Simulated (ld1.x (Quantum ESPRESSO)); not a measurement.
# Tm: generating and testing a PAW potential

Task: generate the file, and judge it by its errors in other configurations, its logarithmic derivatives, its ghosts and its cutoff.

Program: ld1.x (Quantum ESPRESSO) 7.5. Reference atom: LDA (PW92), scalar-relativistic, spherical and spin-unpolarised. All values are calculated.

## (1) Starting point

Typed settings, in words:

```json
{
 "element": "thulium (Tm, Z = 69)",
 "type": "PAW",
 "frozen core": "[Kr] 4d10",
 "valence charge": "23",
 "reference configuration": "4f13 5s2 5p6 5d0 6s2 6p0",
 "partial waves": "5s (bound): rcut 1.65, rcutus 2.20 bohr; 6s (bound): rcut 1.65, rcutus 2.20 bohr; 5p (bound): rcut 2.55, rcutus 3.05 bohr; 6p (bound, empty): rcut 2.55, rcutus 3.05 bohr; 5d (bound, empty): rcut 2.70, rcutus 3.30 bohr; 5d channel at 1.5 Ry: rcut 2.70, rcutus 3.30 bohr; 4f (bound): rcut 1.10, rcutus 1.15 bohr; 4f channel at 4.2 Ry: rcut 1.10, rcutus 1.15 bohr",
 "local potential": "all-electron potential smoothed inside 1.35 bohr (lloc = -2)",
 "core correction": "not asked for",
 "augmentation charge": "PSQ, radius 1.10 bohr"
}
```

An earlier all-electron run gives the scale for the radii.

All-electron outer shells of the reference configuration (LDA (PW92), scalar-relativistic, ld1.x):

```csv
shell,level (eV),outermost node (bohr),outermost maximum (bohr)
4p,-325.67,0.26,0.49
4d,-171.46,0.24,0.50
5s,-53.55,0.59,1.10
5p,-27.06,0.64,1.26
6s,-4.03,1.49,3.25
4f,-3.32,–,0.49
6p,-1.17,1.84,4.67
5d,-0.95,0.72,2.12
```

## (2) Generating the potential

File Tm.in:

```
 &input
   title='Tm', zed=69., rel=1, dft='PW', iswitch=3,
   config='[Xe] 4f13 5d0 6s2 6p0',
   nld=4, rlderiv=3.60, eminld=-6.0, emaxld=5.0, deld=0.02
 /
 &inputp
   pseudotype=3, lpaw=.true., tm=.true., lloc=-2, rcloc=1.35,
   nlcc=.false.,
   which_augfun='PSQ', rmatch_augfun=1.10,
   file_pseudopw='Tm.UPF', file_wfcaegen='ae.wfc', file_wfcncgen='nc.wfc', file_beta='beta', file_chi='chi', file_wfcusgen='us.wfc'
 /
8
5S  1  0   2.00   0.00  1.65  2.20  0.0
6S  2  0   2.00   0.00  1.65  2.20  0.0
5P  2  1   6.00   0.00  2.55  3.05  0.0
6P  3  1   0.00   0.00  2.55  3.05  0.0
5D  3  2   0.00   0.00  2.70  3.30  0.0
5D  3  2   0.00   1.50  2.70  3.30  0.0
4F  4  3  13.00   0.00  1.10  1.15  0.0
4F  4  3   0.00   4.20  1.10  1.15  0.0
 &test
   configts(1)='4f13 5s2 5p6 5d0 6s2 6p0'
 /
```

The run is started by

```console
$ ld1.x < Tm.in > Tm.out
```

The output, Tm.out (without the banner and most projector matrices):

```text
     Program LD1 v.7.5
     --------------------------- All-electron run ----------------------------

     Tm
     scalar relativistic calculation

     atomic number is 69.00
     dft =PW   lsd =0 sic =0 latt =0  beta=0.20 tr2=1.0E-14
     Exchange-correlation= PW
                           (   1   4   0   0   0   0   0)
     mesh =1269 r(mesh) = 101.07810 a.u. xmin = -7.00 dx = 0.01250
     1 Ry =  13.60569312 eV, c = 137.03599908

     n l     nl                  e(Ry)          e(Ha)          e(eV)
     1 0     1S 1( 2.00)     -4353.9933     -2176.9967    -59239.0971
     2 0     2S 1( 2.00)      -734.6674      -367.3337     -9995.6592
     2 1     2P 1( 6.00)      -648.9068      -324.4534     -8828.8264
     3 0     3S 1( 2.00)      -165.0719       -82.5359     -2245.9173
     3 1     3P 1( 6.00)      -139.1066       -69.5533     -1892.6411
     4 0     4S 1( 2.00)       -32.4726       -16.2363      -441.8127
     4 1     4P 1( 6.00)       -23.9364       -11.9682      -325.6707
     3 2     3D 1(10.00)      -106.9950       -53.4975     -1455.7415
     5 0     5S 1( 2.00)        -3.9355        -1.9678       -53.5457
     5 1     5P 1( 6.00)        -1.9886        -0.9943       -27.0556
     4 2     4D 1(10.00)       -12.6018        -6.3009      -171.4562
     4 3     4F 1(13.00)        -0.2438        -0.1219        -3.3170
     5 2     5D 1( 0.00)        -0.0699        -0.0350        -0.9514
     6 0     6S 1( 2.00)        -0.2963        -0.1482        -4.0317
     6 1     6P 1( 0.00)        -0.0859        -0.0430        -1.1687

     final scf error:  7.2E-15 reached in  37 iterations

     Etot =  -27118.051474 Ry,  -13559.025737 Ha, -368959.886455 eV

     Ekin =   29472.253409 Ry,   14736.126704 Ha,  400990.435523 eV
     Encl =  -66672.366827 Ry,  -33336.183413 Ha, -907123.762831 eV
     Eh   =   10635.442564 Ry,    5317.721282 Ha,  144702.567746 eV
     Exc  =    -553.380620 Ry,    -276.690310 Ha,   -7529.126894 eV

     normalization and overlap integrals

     s(1S/1S) =  1.000000  <r> =   0.0200  <r2> =    0.0005  r(max) =   0.0126
     s(2S/2S) =  1.000000  <r> =   0.0849  <r2> =    0.0085  r(max) =   0.0718
     s(2P/2P) =  1.000000  <r> =   0.0754  <r2> =    0.0069  r(max) =   0.0588
     s(3S/3S) =  1.000000  <r> =   0.2212  <r2> =    0.0559  r(max) =   0.2026
     s(3P/3P) =  1.000000  <r> =   0.2205  <r2> =    0.0563  r(max) =   0.2001
     s(4S/4S) =  1.000000  <r> =   0.4981  <r2> =    0.2802  r(max) =   0.4623
     s(4P/4P) =  1.000000  <r> =   0.5287  <r2> =    0.3183  r(max) =   0.4860
     s(3D/3D) =  1.000000  <r> =   0.1999  <r2> =    0.0469  r(max) =   0.1638
     s(5S/5S) =  1.000000  <r> =   1.2297  <r2> =    1.7063  r(max) =   1.0952
     s(5P/5P) =  1.000000  <r> =   1.4750  <r2> =    2.4886  r(max) =   1.2566
     s(4D/4D) =  1.000000  <r> =   0.5719  <r2> =    0.3800  r(max) =   0.4983
     s(4F/4F) =  1.000000  <r> =   0.8109  <r2> =    0.9281  r(max) =   0.4921
     s(5D/5D) =  1.000000  <r> =   3.6113  <r2> =   17.1359  r(max) =   2.1242
     s(6S/6S) =  1.000000  <r> =   3.9164  <r2> =   17.5330  r(max) =   3.2492
     s(6P/6P) =  1.000000  <r> =   5.7471  <r2> =   38.2656  r(max) =   4.6688

     ------------------------ End of All-electron run ------------------------

     --------------------- Generating PAW atomic setup --------------------

      Generating local potential from pseudized AE potential:
      Matching radius rcloc =   1.3500
      Enforcing V''(0)=0 (lloc=-2)

      Local pseudo, rcloc= 1.338 Estimated cut-off energy=    17.85 Ry

      Computing core charge for PAW:

       r > 0.64 : true rho core
       r < 0.64 : rho core = a sin(br)/r    a=  80.27  b=   3.96

      Integrated core pseudo-charge :  18.83
      Wfc-us  5S rcutus= 2.205  Estimated cut-off energy=    11.60 Ry
      Wfc-us  6S rcutus= 2.205  Estimated cut-off energy=    23.64 Ry
      Wfc-us  5P rcutus= 3.052  Estimated cut-off energy=     9.52 Ry
      Wfc-us  6P rcutus= 3.052  Estimated cut-off energy=    17.90 Ry
      Wfc-us  5D rcutus= 3.290  Estimated cut-off energy=    10.46 Ry
      Wfc-us  5D rcutus= 3.290  Estimated cut-off energy=     9.40 Ry
      Wfc-us  4F rcutus= 1.151  Estimated cut-off energy=   119.51 Ry
      Wfc-us  4F rcutus= 1.151  Estimated cut-off energy=   204.77 Ry

     Required augmentation: PSQ   radius:    1.100000

     Q pseudized with Bessel functions
     Expected ecutrho=     506.3953 due to l1=  2   l2=  3

     Estimated PAW energy = -929.829143 Ryd

     The PAW screened D coefficients
     4.92454     4.03811     0.00000     0.00000     0.00000     0.00000
     0.00000     0.00000
     4.03811     2.35862     0.00000     0.00000     0.00000     0.00000
     0.00000     0.00000
     0.00000     0.00000    -1.15662     0.94936     0.00000     0.00000
     0.00000     0.00000
     0.00000     0.00000     0.94936     1.17934     0.00000     0.00000
     0.00000     0.00000
     0.00000     0.00000     0.00000     0.00000    -0.02876     0.04022
     0.00000     0.00000
     0.00000     0.00000     0.00000     0.00000     0.04022     0.26166
     0.00000     0.00000
     0.00000     0.00000     0.00000     0.00000     0.00000     0.00000
    -4.70268    -5.90830
     0.00000     0.00000     0.00000     0.00000     0.00000     0.00000
    -5.90830   -19.49993

     The PAW descreened D coefficients (US)
    -4.65405    -0.41888     0.00000     0.00000     0.00000     0.00000
     0.00000     0.00000
    -0.41888    -0.95441     0.00000     0.00000     0.00000     0.00000
     0.00000     0.00000
     0.00000     0.00000     2.81448    -3.26497     0.00000     0.00000
     0.00000     0.00000
     0.00000     0.00000    -3.26497    -1.63153     0.00000     0.00000
     0.00000     0.00000
     0.00000     0.00000     0.00000     0.00000     1.48968     2.19116
     0.00000     0.00000
     0.00000     0.00000     0.00000     0.00000     2.19116     3.26203
     0.00000     0.00000
     0.00000     0.00000     0.00000     0.00000     0.00000     0.00000
     3.90789    -3.48428
     0.00000     0.00000     0.00000     0.00000     0.00000     0.00000
    -3.48428   -24.54721

     ------------------- End of pseudopotential generation -------------------

     [... the all-electron block is printed once more ...]


     Computing logarithmic derivative in   3.61345
     Computing logarithmic derivative in   3.61345
     Computing the partial wave expansion
     R is outside the sphere for l=    0 j= 0.00
     R is outside the sphere for l=    0 j= 0.00
     R is outside the sphere for l=    1 j= 0.00
     R is outside the sphere for l=    1 j= 0.00
     R is outside the sphere for l=    2 j= 0.00
     R is outside the sphere for l=    2 j= 0.00
     R is outside the sphere for l=    3 j= 0.00
     R is outside the sphere for l=    3 j= 0.00

     ---------------------- Testing the pseudopotential ----------------------

     Tm
     scalar relativistic calculation

     atomic number is 69.00   valence charge is 23.00
     dft = SLA  PW   NOGX NOGC   lsd =0 sic =0 latt =0  beta=0.20 tr2=1.0E-14
     mesh =1269 r(mesh) = 101.07810 xmin = -7.00 dx = 0.01250

     n l     nl             e AE (Ry)        e PS (Ry)    De AE-PS (Ry)
     4 3     4F   1(13.00)       -0.24379       -0.24405        0.00026
     1 0     5S   1( 2.00)       -3.93554       -3.93573        0.00019
     2 1     5P   1( 6.00)       -1.98855       -1.98873        0.00018
     3 2     5D   1( 0.00)       -0.06993       -0.07002        0.00009
     2 0     6S   1( 2.00)       -0.29632       -0.29639        0.00007
     3 1     6P   1( 0.00)       -0.08590       -0.08595        0.00005

     eps = 7.6E-15  iter = 12

     Etot =  -27118.051474 Ry,  -13559.025737 Ha, -368959.886455 eV
     Etotps =  -929.829158 Ry,    -464.914579 Ha,  -12650.970178 eV

     Ekin =     803.655117 Ry,     401.827559 Ha,   10934.284904 eV
     Encl =   -1604.772899 Ry,    -802.386449 Ha,  -21834.047590 eV
     Ehrt =     424.668851 Ry,     212.334425 Ha,    5777.914060 eV
     Ecxc =    -553.380227 Ry,    -276.690114 Ha,   -7529.121552 eV

     ---------------------- End of pseudopotential test ----------------------
```

Run time: 2 s. Hardware: 1 thread, shared host. (Generation and the later configuration tests together.)

All-electron and pseudo partial waves u(r) = r·R(r), from the program's wave files:

```
r (bohr)    6s AE    6s PS
   0.165   0.1058   0.2446
   0.330  -0.1238   0.4507
   0.495  -0.0942   0.5880
   0.660   0.0962   0.6404
   0.825   0.2253   0.6086
   0.990   0.2524   0.5080
   1.155   0.2033   0.3631
   1.320   0.1119   0.2010
   1.485   0.0033   0.0444
   1.650  -0.1061  -0.0926
   1.815  -0.2074  -0.2054
   1.980  -0.2962  -0.2964
   2.145  -0.3708  -0.3708
   2.310  -0.4313  -0.4313
   2.475  -0.4785  -0.4785
   2.640  -0.5138  -0.5138
   2.805  -0.5388  -0.5388
   2.970  -0.5547  -0.5547
   3.135  -0.5629  -0.5629
   3.300  -0.5646  -0.5646
   3.465  -0.5609  -0.5609
   3.630  -0.5527  -0.5527
   3.795  -0.5409  -0.5409
   3.960  -0.5262  -0.5262
   4.125  -0.5093  -0.5093
   4.290  -0.4906  -0.4906
```

## (3) Transferability test

File Tm.test.in:

```
 &input
   title='Tm', zed=69., rel=1, dft='PW', iswitch=2,
   config='[Xe] 4f13 5d0 6s2 6p0'
 /
 &test
   file_pseudo='Tm.UPF', nconf=10,
   configts(1)='4f13 5s2 5p6 5d0 6s2 6p0',
   configts(2)='4f13 5s2 5p6 5d0 6s1 6p0',
   configts(3)='4f13 5s2 5p6 5d0 6s0 6p0',
   configts(4)='4f12 5s2 5p6 5d0 6s0 6p0',
   configts(5)='4f12 5s2 5p6 5d1 6s1 6p0',
   configts(6)='4f13 5s2 5p6 5d1 6s0 6p0',
   configts(7)='4f12 5s2 5p6 5d1 6s2 6p0',
   configts(8)='4f13 5s2 5p5 5d0 6s2 6p0',
   configts(9)='4f13 5s2 5p6 5d0 6s2 6p0', lsdts(9)=1,
   configts(10)='4f13 5s2 5p6 5d0 6s1 6p0', lsdts(10)=1
 /
```

The run is started by

```console
$ ld1.x < Tm.test.in > Tm.test.out
```

Tm.test.out, the pseudopotential blocks, each with the warnings that came before it:

```text
     ---------------------- Testing the pseudopotential ----------------------

     Tm
     scalar relativistic calculation

     atomic number is 69.00   valence charge is 23.00
     dft =SLA  PW   NOGX NOGC   lsd =0 sic =0 latt =0  beta=0.20 tr2=1.0E-14
     mesh =1269 r(mesh) = 101.07810 xmin = -7.00 dx = 0.01250

     n l     nl             e AE (Ry)        e PS (Ry)    De AE-PS (Ry)
     4 3     4F   1(13.00)       -0.24379       -0.24405        0.00026
     1 0     5S   1( 2.00)       -3.93554       -3.93573        0.00019
     2 1     5P   1( 6.00)       -1.98855       -1.98873        0.00018
     3 2     5D   1( 0.00)       -0.06993       -0.07002        0.00009
     2 0     6S   1( 2.00)       -0.29632       -0.29639        0.00007
     3 1     6P   1( 0.00)       -0.08590       -0.08595        0.00005

     eps = 8.4E-15  iter = 11

     Etot =  -27118.051475 Ry,  -13559.025737 Ha, -368959.886456 eV
     Etotps =  -929.829158 Ry,    -464.914579 Ha,  -12650.970178 eV

     Ekin =     803.655117 Ry,     401.827559 Ha,   10934.284903 eV
     Encl =   -1604.772898 Ry,    -802.386449 Ha,  -21834.047589 eV
     Ehrt =     424.668851 Ry,     212.334425 Ha,    5777.914060 eV
     Ecxc =    -553.380227 Ry,    -276.690114 Ha,   -7529.121552 eV

     ---------------------- End of pseudopotential test ----------------------

     ---------------------- Testing the pseudopotential ----------------------

     Tm
     scalar relativistic calculation

     atomic number is 69.00   valence charge is 23.00
     dft =SLA  PW   NOGX NOGC   lsd =0 sic =0 latt =0  beta=0.20 tr2=1.0E-14
     mesh =1269 r(mesh) = 101.07810 xmin = -7.00 dx = 0.01250

     n l     nl             e AE (Ry)        e PS (Ry)    De AE-PS (Ry)
     4 3     4F   1(13.00)       -0.73934       -0.74217        0.00283
     1 0     5S   1( 2.00)       -4.43671       -4.43847        0.00176
     2 1     5P   1( 6.00)       -2.48818       -2.49022        0.00204
     3 2     5D   1( 0.00)       -0.50303       -0.50396        0.00094
     2 0     6S   1( 1.00)       -0.69395       -0.69420        0.00025
     3 1     6P   1( 0.00)       -0.41488       -0.41636        0.00148

     eps = 8.2E-15  iter = 16

     Etot =  -27117.560823 Ry,  -13558.780412 Ha, -368953.210807 eV
     Etotps =  -929.338175 Ry,    -464.669087 Ha,  -12644.290014 eV
     dEtot_ae =       0.490651 Ry
     dEtot_ps =       0.490983 Ry,   Delta E=      -0.000332 Ry

     Ekin =     803.178032 Ry,     401.589016 Ha,   10927.793831 eV
     Encl =   -1592.934464 Ry,    -796.467232 Ha,  -21672.977488 eV
     Ehrt =     413.487258 Ry,     206.743629 Ha,    5625.780745 eV
     Ecxc =    -553.069001 Ry,    -276.534500 Ha,   -7524.887102 eV

     ---------------------- End of pseudopotential test ----------------------

     Warning: n=2, l=1 expected 0 nodes, found 1
     ---------------------- Testing the pseudopotential ----------------------

     Tm
     scalar relativistic calculation

     atomic number is 69.00   valence charge is 23.00
     dft =SLA  PW   NOGX NOGC   lsd =0 sic =0 latt =0  beta=0.20 tr2=1.0E-14
     mesh =1269 r(mesh) = 101.07810 xmin = -7.00 dx = 0.01250

     n l     nl             e AE (Ry)        e PS (Ry)    De AE-PS (Ry)
     4 3     4F   1(13.00)       -1.31388       -1.32646        0.01258  !
     1 0     5S   1( 2.00)       -5.01925       -5.02701        0.00776  !
     2 1     5P   1( 6.00)       -3.06649       -3.07497        0.00848  !
     3 2     5D   1( 0.00)       -1.00083       -1.00599        0.00516  !
     2 0     6S   1( 0.00)       -1.10767       -1.10938        0.00171
     3 1     6P   1( 0.00)       -0.75092       -0.76465        0.01373  !

     eps = 2.6E-15  iter = 19

     Etot =  -27116.656231 Ry,  -13558.328115 Ha, -368940.903194 eV
     Etotps =  -928.432422 Ry,    -464.216211 Ha,  -12631.966614 eV
     dEtot_ae =       1.395244 Ry
     dEtot_ps =       1.396736 Ry,   Delta E=      -0.001492 Ry

     Ekin =     802.068410 Ry,     401.034205 Ha,   10912.696654 eV
     Encl =   -1578.647519 Ry,    -789.323759 Ha,  -21478.593688 eV
     Ehrt =     400.887632 Ry,     200.443816 Ha,    5454.354092 eV
     Ecxc =    -552.740945 Ry,    -276.370472 Ha,   -7520.423672 eV

     ---------------------- End of pseudopotential test ----------------------

     BEWARE! Errors in PS-KS equations
     Warning: n=1, l=0 expected 0 nodes, found 1
     Warning: n=2, l=0 expected 1 nodes, found 2
     Warning: n=3, l=1 expected 1 nodes, found 5
     ---------------------- Testing the pseudopotential ----------------------

     Tm
     scalar relativistic calculation

     atomic number is 69.00   valence charge is 23.00
     dft =SLA  PW   NOGX NOGC   lsd =0 sic =0 latt =0  beta=0.20 tr2=1.0E-14
     mesh =1269 r(mesh) = 101.07810 xmin = -7.00 dx = 0.01250

     n l     nl             e AE (Ry)        e PS (Ry)    De AE-PS (Ry)
     4 3     4F   1(12.00)       -2.65311       -4.48726        1.83415  !
     1 0     5S   1( 2.00)       -6.18637       -7.69052        1.50415  !
     2 1     5P   1( 6.00)       -4.15421       -4.37922        0.22501  !
     3 2     5D   1( 0.00)       -1.85602       -1.85602        0.00000
     2 0     6S   1( 0.00)       -1.75949       -1.75949        0.00000
     3 1     6P   1( 0.00)       -1.30044       -1.30044        0.00000

     eps = 7.0E-19  iter = 12

     Etot =  -27114.689198 Ry,  -13557.344599 Ha, -368914.140349 eV
     Etotps =  -583.559142 Ry,    -291.779571 Ha,   -7939.726604 eV
     dEtot_ae =       3.362277 Ry
     dEtot_ps =     346.270016 Ry,   Delta E=    -342.907739 Ry

     Ekin =     -95.503480 Ry,     -47.751740 Ha,   -1299.391040 eV
     Encl =       0.000000 Ry,       0.000000 Ha,       0.000000 eV
     Ehrt =       0.000000 Ry,       0.000000 Ha,       0.000000 eV
     Ecxc =    -488.055662 Ry,    -244.027831 Ha,   -6640.335564 eV

     ---------------------- End of pseudopotential test ----------------------
```

7 tests gave no usable energy difference (4f12 5s2 5p6 5d0 6s0 6p0; 4f12 5s2 5p6 5d1 6s1 6p0; 4f13 5s2 5p6 5d1 6s0 6p0; 4f12 5s2 5p6 5d1 6s2 6p0; others); the test run stopped with "negative rho".

Excitation and ionisation energies from 4f13 5s2 5p6 5d0 6s2 6p0, with the error of the potential. A star marks tests that logged a warning.

| valence configuration | charge | ΔE all-electron (eV) | error AE − PS (meV) |
| --- | --- | --- | --- |
| 4f13 5s2 5p6 5d0 6s1 6p0 | +1 | 6.676 | -4.5 |
| 4f13 5s2 5p6 5d0 6s0 6p0 * | +2 | 18.983 | -20 |

## (4) Logarithmic derivatives

Taken from the files of the generation run. The phase is arctan(r·u′/u) with u = r·R, unwrapped, with energies in Ry. A pole is an energy at which the radial function vanishes at the test radius. The pseudo phase is shifted by a multiple of π to meet the all-electron one at the reference energy. Levels narrower than the energy grid can be missing from the poles. Left out: p, where the overlap operator is not positive , so their phases aren't trusted. The last column is the largest difference on the grid between −1 and +1 Ry.

```tsv
channel	radius (bohr)	reference (Ry)	poles AE	poles PS	window around the reference with phases within 0.05 rad (Ry)	largest difference near zero (rad)
s	3.61	-0.30	-3.93, 0.74	-3.93, 0.74	the whole range	0.000
d	3.61	-0.07	0.30, 3.42	0.30, 3.18	below 3.6	0.002
f	3.61	-0.24	-0.23, 2.36	-0.23, 2.36	the whole range	0.001
```

Phases (rad) along the scan:

```
E (Ry)    d AE    d PS    s AE    s PS
 -6.00   1.457   1.457   1.452   1.452
 -5.48   1.452   1.452   1.446   1.446
 -4.96   1.446   1.446   1.438   1.438
 -4.44   1.439   1.438   1.429   1.429
 -3.92   1.430   1.430  -1.684  -1.685
 -3.40   1.419   1.419  -1.734  -1.734
 -2.88   1.406   1.406  -1.753  -1.753
 -2.36   1.388   1.388  -1.779  -1.779
 -1.84   1.363   1.362  -1.819  -1.819
 -1.32   1.321   1.320  -1.897  -1.897
 -0.80   1.233   1.232  -2.115  -2.116
 -0.28   0.783   0.781  -3.567  -3.568
  0.24  -1.517  -1.518  -4.539  -4.539
  0.76  -1.800  -1.802  -4.718  -4.718
  1.28  -2.216  -2.218  -4.815  -4.815
  1.80  -3.982  -3.988  -4.924  -4.923
  2.32  -4.501  -4.512  -5.167  -5.163
  2.84  -4.636  -4.654  -6.506  -6.488
  3.36  -4.706  -4.741  -7.511  -7.510
  3.88  -4.761  -4.847  -7.699  -7.700
  4.40  -4.820  -5.258  -7.776  -7.779
  4.92  -4.917  -7.487  -7.822  -7.828
```

## (5) Plane-wave convergence, by spherical Bessel functions

A separate test, outside the generator: the pseudo-atom's Hamiltonian at the reference potential is diagonalised in spherical Bessel functions j_l(qr) that vanish at 20 bohr, with q² up to the cutoff.

No cutoffs are read. The overlap operator is not positive in p (lowest eigenvalue -0.774), so the test is not defined there. The ghost test is not conclusive.

## (6) Summary of results

```
                                                quantity                                                                                     value
                                                 cutoffs                                                                            not determined
                                            bound ghosts                                                                            not determined
                            largest test error (AE − PS)  -20 meV, for 4f13 5s2 5p6 5d0 6s0 6p0 (one of 2 tests with a warning) (7 tests unsolved)
largest phase difference near zero energy, channels read                                                                                 0.002 rad
         lowest eigenvalue of the overlap (Bessel basis)                                                                                -0.774 (p)
               density cutoff estimated by the generator                                                                                    506 Ry
```

The overlap operator is not positive definite in p, so a plane-wave run would break down once the basis is large enough. The worst unpolarised test, 4f13 5s2 5p6 5d0 6s0 6p0, is off by 20 meV on 19.0 eV; by total energies transferability rates as good where solved. The test run broke off, so later configurations gave nothing; the verdict rests on few tests. No cutoffs are read. Ghosts could not be judged. Near zero energy the phases of the channels with partial waves that could be evaluated agree within 0.002 rad. These are tests on the free atom; a crystal test is still owed.
